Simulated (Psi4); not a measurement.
**One shape, several levels: [Te2]2− ([Te2]2-)**

Aim: a comparison of 3 runs (PBE0/def2-SVP, PBE0/3-21G, wB97X/def2-TZVP) of [Te2]2− ([Te2]2-). 

Program for the calculation: Psi4 1.11.

6 further runs of the same task are left out: 1 that didn't finish, 5 set aside as unsound or not needed.

## 1. The system as given

The species is [Te2]2− (2 atoms), meant as a singlet with charge -2. The shape comes from GFN2-xTB, which is rough for such elements, and wasn't checked as a minimum.

Bond lengths: Te1–Te2 2.847 Å.

## 2. The energy at PBE0/def2-SVP (core potential) (run 1)

File te2.inp:

```
memory 1600 MB

molecule m {
  -2 1
  Te     1.047470     0.356140     0.895960
  Te    -1.047470    -0.356140    -0.895960
  units angstrom
  symmetry c1
}

set {
  basis                def2-SVP
  reference            rks
  puream               true
  e_convergence        1e-09
  d_convergence        1e-08
  scf_type             pk
  dft_radial_points    99
  dft_spherical_points 590
}

e, wfn = energy("pbe0", return_wfn=True)
oeprop(wfn, "DIPOLE", "LOWDIN_CHARGES", "QUADRUPOLE")
```

Run with:

```console
psi4 te2.inp te2.out -n 1
```

te2.out:

```text
[...]
    !!!  WARNING: ECP capability is in beta. Please check occupations closely.  !!!
[...]
  Running in c1 symmetry.
[...]
  Nuclear repulsion =  107.051071901668109
[...]
  Multiplicity = 1
[...]
  Nalpha       = 25
  Nbeta        = 25
[...]
    Number of basis functions: 52
[...]
   @RKS iter   1:  -535.57886213004508   -4.00135e+00   1.41340e-02 DIIS/ADIIS
[...]
   @RKS iter   9:  -536.01921777215375   -5.11591e-12   4.57985e-09 DIIS
[...]
    Orbital Energies [Eh]
    ---------------------
    Doubly Occupied:
       1A     -5.887801     2A     -5.887792     3A     -4.018001
       4A     -4.017884     5A     -4.004184     6A     -4.004184
       7A     -4.004172     8A     -4.004172     9A     -1.194102
      10A     -1.189940    11A     -1.188271    12A     -1.188271
      13A     -1.187012    14A     -1.187012    15A     -1.175768
      16A     -1.175767    17A     -1.175658    18A     -1.175657
      19A     -0.222721    20A     -0.149682    21A      0.100302
      22A      0.139085    23A      0.139085    24A      0.193783
      25A      0.193784
[...]
  @RKS Final Energy:  -536.01921777215375
   => Energetics <=
    Nuclear Repulsion Energy =            107.0510719016681094
    One-Electron Energy =               -1169.2573071326785339
    Two-Electron Energy =                 558.2279775618080748
    DFT Exchange-Correlation Energy =     -32.0409601029513169
    Empirical Dispersion Energy =           0.0000000000000000
    VV10 Nonlocal Energy =                  0.0000000000000000
    Total Energy =                       -536.0192177721536382
[...]
 Multipole Moments:
 ------------------------------------------------------------------------------------
     Multipole            Electronic (a.u.)      Nuclear  (a.u.)        Total (a.u.)
 ------------------------------------------------------------------------------------
 L = 1.  Multiply by 2.5417464519 to convert [e a0] to [Debye]
 Dipole X            :         -0.0000000            0.0000000           -0.0000000
 Dipole Y            :         -0.0000000            0.0000000           -0.0000000
 Dipole Z            :         -0.0000000            0.0000000           -0.0000000
 Magnitude           :                                                    0.0000000
 L = 2.  Multiply by 1.3450342976 to convert [e a0^2] to [Debye ang]
 Quadrupole XX       :       -409.8542422          347.4114857          -62.4427566
 Quadrupole XY       :          0.0000002            0.0000000            0.0000002
[...]
```

Run time: 2.8 s. Hardware: 1 thread of Intel Xeon 6975P-C (Granite Rapids), shared host; peak memory 0.35 GiB.

## 3. Energy and forces at PBE0/3-21G (run 2)

File job.in:

```
memory 1600 mb

molecule {
  -2 1
  Te     1.047470     0.356140     0.895960
  Te    -1.047470    -0.356140    -0.895960
  symmetry c1
}

set globals {
  basis                3-21G
  puream               true
  e_convergence        1e-09
  d_convergence        1e-08
  scf_type             pk
  dft_radial_points    99
  dft_spherical_points 590
}

E, wfn = gradient("pbe0", return_wfn=True)
oeprop(wfn, "MAYER_INDICES", "WIBERG_LOWDIN_INDICES", "QUADRUPOLE")
```

Run with:

```console
psi4 -i job.in -o job.out -n 1
```

job.out, cut to the lines that bear on the results:

```text
[...]
  Running in c1 symmetry.
[...]
  Nuclear repulsion =  502.545309760608575
[...]
  Multiplicity = 1
[...]
  Nalpha       = 53
  Nbeta        = 53
[...]
    Number of basis functions: 62
[...]
   @RKS iter   1: -13169.44961290304127   -3.56007e+00   1.05539e-02 ADIIS/DIIS
[...]
   @RKS iter   7: -13169.87263369590801   -1.27329e-11   2.26525e-09 DIIS
[...]
  @RKS Final Energy: -13169.87263369590801
   => Energetics <=
    Nuclear Repulsion Energy =            502.5453097606085748
    One-Electron Energy =              -19183.7511768143922382
    Two-Electron Energy =                5769.2913706870895112
    DFT Exchange-Correlation Energy =    -257.9581373292146509
    Empirical Dispersion Energy =           0.0000000000000000
    VV10 Nonlocal Energy =                  0.0000000000000000
    Total Energy =                     -13169.8726336959098262
[...]
  -Total Gradient:
     Atom            X                  Y                   Z
    ------   -----------------  -----------------  -----------------
       1       -0.020620140323    -0.000000000002    -0.000000000000
       2        0.020620140328    -0.000000000000     0.000000000000
[...]
 Multipole Moments:
 ------------------------------------------------------------------------------------
     Multipole            Electronic (a.u.)      Nuclear  (a.u.)        Total (a.u.)
 ------------------------------------------------------------------------------------
 L = 1.  Multiply by 2.5417464519 to convert [e a0] to [Debye]
 Dipole X            :         -0.0000000            0.0000000           -0.0000000
 Dipole Y            :         -0.0000000            0.0000000           -0.0000000
 Dipole Z            :          0.0000000            0.0000000            0.0000000
 Magnitude           :                                                    0.0000000
 L = 2.  Multiply by 1.3450342976 to convert [e a0^2] to [Debye ang]
 Quadrupole XX       :       -818.8338625          752.7248856          -66.1089769
 Quadrupole XY       :         -0.0000000            0.0000000           -0.0000000
[...]
```

Run time: 4.2 s. Hardware: 1 thread of Intel Xeon 6975P-C (Granite Rapids), shared host; peak memory 0.34 GiB.

## 4. Energy and forces at wB97X/def2-TZVP (core potential) (run 3)

File run.py:

```python
import psi4

psi4.set_memory(1600000000)
psi4.set_num_threads(1)
psi4.core.set_output_file('output.dat', False)

molecule = psi4.geometry("""
-2 1
Te     1.047470     0.356140     0.895960
Te    -1.047470    -0.356140    -0.895960
units angstrom
symmetry c1
""")

psi4.set_options({
    'basis': 'def2-TZVP',
    'puream': True,
    'e_convergence': 1e-09,
    'd_convergence': 1e-08,
    'scf_type': 'pk',
    'dft_radial_points': 99,
    'dft_spherical_points': 590,
})

result, w = psi4.gradient("WB97X", return_wfn=True)
psi4.oeprop(w, "DIPOLE", "WIBERG_LOWDIN_INDICES", "MULLIKEN_CHARGES", title="WB97X")
print('gradient / Eh bohr^-1')
print(result.np.round(6))
print(f'energy = {w.energy():.10f} Eh')
```

Run with:

```console
python run.py
```

output.dat, cut to the lines that bear on the results:

```text
[...]
    !!!  WARNING: ECP capability is in beta. Please check occupations closely.  !!!
[...]
  Running in c1 symmetry.
[...]
  Nuclear repulsion =  107.051071901668109
[...]
  Multiplicity = 1
[...]
  Nalpha       = 25
  Nbeta        = 25
[...]
    Number of basis functions: 100
[...]
   @RKS iter   1:  -535.19138263799437   -3.34479e+00   1.26268e-02 DIIS/ADIIS
[...]
   @RKS iter  12:  -536.12863393942416   -3.06954e-12   2.88581e-09 DIIS
[...]
  @RKS Final Energy:  -536.12863393942416
   => Energetics <=
    Nuclear Repulsion Energy =            107.0510719016681094
    One-Electron Energy =               -1167.7799416214331814
    Two-Electron Energy =                 553.7405344466225188
    DFT Exchange-Correlation Energy =     -29.1402986662815309
    Empirical Dispersion Energy =           0.0000000000000000
    VV10 Nonlocal Energy =                  0.0000000000000000
    Total Energy =                       -536.1286339394240485
[...]
  -Total Gradient:
     Atom            X                  Y                   Z
    ------   -----------------  -----------------  -----------------
       1        0.000677025080     0.000000001754    -0.000000009156
       2       -0.000677025080    -0.000000001754     0.000000009156
[...]
 Multipole Moments:
 ------------------------------------------------------------------------------------
     Multipole            Electronic (a.u.)      Nuclear  (a.u.)        Total (a.u.)
 ------------------------------------------------------------------------------------
 L = 1.  Multiply by 2.5417464519 to convert [e a0] to [Debye]
 Dipole X            :         -0.0000000            0.0000000           -0.0000000
 Dipole Y            :          0.0000000            0.0000000            0.0000000
 Dipole Z            :          0.0000000            0.0000000            0.0000000
 Magnitude           :                                                    0.0000000
[...]
  Mulliken Charges: (a.u.)
   Center  Symbol    Alpha    Beta     Spin     Total
       1    TE    12.50000 12.50000  0.00000 -1.00000
       2    TE    12.50000 12.50000  0.00000 -1.00000
   Total alpha = 25.00000, Total beta = 25.00000, Total charge = -2.00000
  Wiberg Bond Indices using Orthogonal Lowdin Orbitals:
[...]
```

Standard output:

```text
gradient / Eh bohr^-1
[[ 0.000677  0.       -0.      ]
 [-0.000677 -0.        0.      ]]
energy = -536.1286339394 Eh
```

It took 21 s on 1 thread of Intel Xeon 6975P-C (Granite Rapids), shared host; peak memory 0.72 GiB.

## 5. All runs side by side

| run | level | task | core potential | energy (Eh) | HOMO energy (eV) | LUMO energy (eV) | HOMO–LUMO gap (eV) | wall time |
| --- | --- | --- | --- | --- | --- | --- | --- | --- |
| 1 | PBE0/def2-SVP (core potential) | energy | def2 | -536.019218 | 5.27 | 8.38 | 3.11 | 2.8 s |
| 2 | PBE0/3-21G | gradient | none | -13169.872634 | 5.27 | 8.47 | 3.20 | 4.2 s |
| 3 | wB97X/def2-TZVP (core potential) | gradient | def2 | -536.128634 | 2.52 | 9.00 | 6.48 | 21 s |

## 6. Results

| quantity | value |
| --- | --- |
| run 3: total energy | -536.12863 Eh |
| run 3: HOMO energy | 2.52 eV |
| run 3: LUMO energy | 9.00 eV |
| run 3: HOMO–LUMO gap (to an unbound level, set by the basis) | 6.48 eV |
| run 3: largest force on an atom | 0.035 eV/Å |

The HOMO–LUMO gap runs from 3.11 eV (PBE0/def2-SVP) to 6.48 eV (wB97X/def2-TZVP). The two ends differ in method and basis. The empty levels of an anion lie above zero and hang on the basis. Totals of different functionals can't be ranked against each other. Some runs of one species differ in core potentials or relativity; totals across that change don't compare. In runs 1, 2, 3 the HOMO lies above zero, so the outermost electron may be held by the basis alone. In run 2 relativity is left out where basis or elements ask for it. All runs together took 28 s, the longest 21 s.
